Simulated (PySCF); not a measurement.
# UPBE0/STO-3G run of CaF (SMILES [F][Ca])

Aim: the vertical ionisation energy of CaF at UPBE0/STO-3G, from 2 runs. 

Program for the calculation: PySCF 2.14.0.

13 further runs of the same task are left out: 1 that didn't finish, 12 set aside as unsound or not needed.

## (1) The molecule

CaF: 2 atoms, total charge 0, spin state doublet. As SMILES, `[F][Ca]`. Geometry: a GFN2-xTB relaxation, a rough one for these elements and not checked as a minimum.

Bond lengths: F1–Ca2 1.853 Å.

## (2) The energy at UPBE0/STO-3G

Contents of run.py:

```python
from pyscf import gto, dft

molecule = gto.M(
    atom='F 0.000000 0.000000 0.000000; Ca 0.000000 0.000000 1.852950',
    spin=1,
    max_memory=1860,
    verbose=3,
    basis='sto-3g',
)

myscf = dft.UKS(molecule)
myscf.xc = 'pbe0'
myscf.grids.level = 5
myscf.conv_tol = 1e-10
myscf.kernel()
if not myscf.converged:
    myscf = myscf.newton().run(myscf.mo_coeff, myscf.mo_occ)

e_tot = myscf.e_tot
print(f'total energy: {e_tot:.8f} hartree')
```

The run is started by

```
$ OMP_NUM_THREADS=1 python run.py
```

Log:

```text
converged SCF energy = -768.776053862886  <S^2> = 0.7563284  2S+1 = 2.0063184
total energy: -768.77605386 hartree
```

Run time: 3.3 s. Hardware: 1 thread of Arm Neoverse V2, shared host; peak memory 0.18 GiB.

## (3) The singlet cation at the same level

Contents of calc.py:

```python
from pyscf import gto, dft

mol = gto.M(
    atom='''
F        0.000000       0.000000       0.000000
Ca       0.000000       0.000000       1.852950
''',
    verbose=3,
    basis='sto-3g',
    charge=1,
    max_memory=1860,
    spin=0,
)

mf = dft.RKS(mol)
mf.xc = 'pbe0'
mf.grids.level = 5
mf.conv_tol = 1e-10
mf.kernel()
if not mf.converged:
    mf = mf.newton().run(mf.mo_coeff, mf.mo_occ)

etot = mf.e_tot
print('E = %.10f Eh' % etot)
```

The run is started by

```
$ OMP_NUM_THREADS=1 python calc.py
```

Log:

```text
converged SCF energy = -768.597572523425
E = -768.5975725234 Eh
```

Run time: 1.8 s. Hardware: 1 thread of Arm Neoverse V2, shared host; peak memory 0.17 GiB.

## (4) What came out

Level: UPBE0/STO-3G.

```
                                          quantity          value
                         doublet CaF: total energy  -768.77605 Eh
                        doublet CaF: dipole moment         0.71 D
   doublet CaF: HOMO energy (highest over α and β)       -2.58 eV
    doublet CaF: LUMO energy (lowest over α and β)        0.05 eV
                                 doublet CaF: ⟨S²⟩          0.756
                      singlet cation: total energy  -768.59757 Eh
                       singlet cation: HOMO energy      -10.61 eV
                       singlet cation: LUMO energy       -6.99 eV
                     singlet cation: HOMO–LUMO gap        3.62 eV
vertical ionisation energy (to the singlet cation)       4.857 eV
```

The vertical ionisation energy comes to 4.86 eV (112 kcal/mol). In a minimal basis such a difference can be off by several eV, whatever the method.
